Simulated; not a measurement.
# FeAs2: the cost of one run

The runs shown are made with an electronic-structure code. PAW datasets, plane waves. (Simulation; spin polarisation is off.)

## (1) The system as given

The unstrained cell was relaxed with r2SCAN; in each strained cell the atoms were relaxed again with r2SCAN. Names of k-points are those of the unstrained zone, where strain can split equivalent points. First state: -1.4 % shear in the xy plane.

It is monoclinic, P2/m (No. 10); a = 5.250 Å, b = 2.872 Å, c = 5.967 Å, β = 90.8° in the conventional setting, 15.00 Å³ an atom. Fe has 6 As at 2.35–2.37 Å; As has 3 Fe at 2.35 Å and 1 As at 2.50 Å; As has 3 Fe at 2.37 Å and 1 As at 2.48 Å.

The structure in full:

```cif
data_structure
_symmetry_space_group_name_H-M 'P 1'
_symmetry_Int_Tables_number 1
_cell_length_a 5.2502
_cell_length_b 5.9667
_cell_length_c 2.8723
_cell_angle_alpha 90.000
_cell_angle_beta 90.000
_cell_angle_gamma 90.773
_cell_volume 89.97
loop_
_atom_site_label
_atom_site_type_symbol
_atom_site_fract_x
_atom_site_fract_y
_atom_site_fract_z
_atom_site_occupancy
Fe1 Fe 0.00000 0.00000 0.00000 1
Fe2 Fe 0.50000 0.50000 0.50000 1
As1 As 0.17811 0.36339 0.00000 1
As2 As 0.82189 0.63661 0.00000 1
As3 As 0.67923 0.13727 0.50000 1
As4 As 0.32077 0.86273 0.50000 1
```

From earlier runs on the unstrained cell: PBE 0.27 eV, r2SCAN 0.51 eV, HSE06 1.33 eV; a = 5.250 Å, b = 5.967 Å, c = 2.872 Å.

## (2) -1.4 % shear in the xy plane: PBE

Input file input.yaml:

```yaml
crystal:
  lattice:
    - [5.2501302821, -0.0354383794, 0.0]
    - [-0.0402743543, 5.9665710022, 0.0]
    - [0.0, 0.0, 2.8722845332]
  atoms:
    - { symbol: Fe, position: [0.0, 0.0, 0.0] }
    - { symbol: Fe, position: [0.5, 0.5, 0.5] }
    - { symbol: As, position: [0.1781093556, 0.3633922201, 0.0] }
    - { symbol: As, position: [0.8218906444, 0.6366077799, 0.0] }
    - { symbol: As, position: [0.679228497, 0.1372714238, 0.5] }
    - { symbol: As, position: [0.320771503, 0.8627285762, 0.5] }
kpoints:
  mp_grid: { grid: [6, 4, 8] }
  band_path:
    path:
      - [0.0, 0.0, 0.0]
      - [0.5, 0.0, 0.0]
      - [0.5, 0.5, 0.0]
      - [0.0, 0.5, 0.0]
      - [0.0, 0.0, 0.5]
      - [0.5, 0.0, 0.5]
      - [0.5, 0.5, 0.5]
      - [0.0, 0.5, 0.5]
      - [0.0, 0.25, 0.25]
      - [0.0, 0.0, 0.28125]
    npoints: 1
hamiltonian:
  xc: pbe
scf:
  occupations: { method: fermi_dirac, width: 0.02 }
  n_extra_bands: 5
output:
  forces: true
  stress: true
  eigenvalues: true
```

The run is started by

```console
$ dft run input.yaml --threads 4 --pin off --max-ram 4608MiB --backend cpu --events-out ev --progress --plain --runs-dir out
```

**Question.** How long does this run take on 4 threads of Arm Neoverse V1, shared host, and how much memory does it need?

About 5.9 s, with a peak of 0.57 GiB.
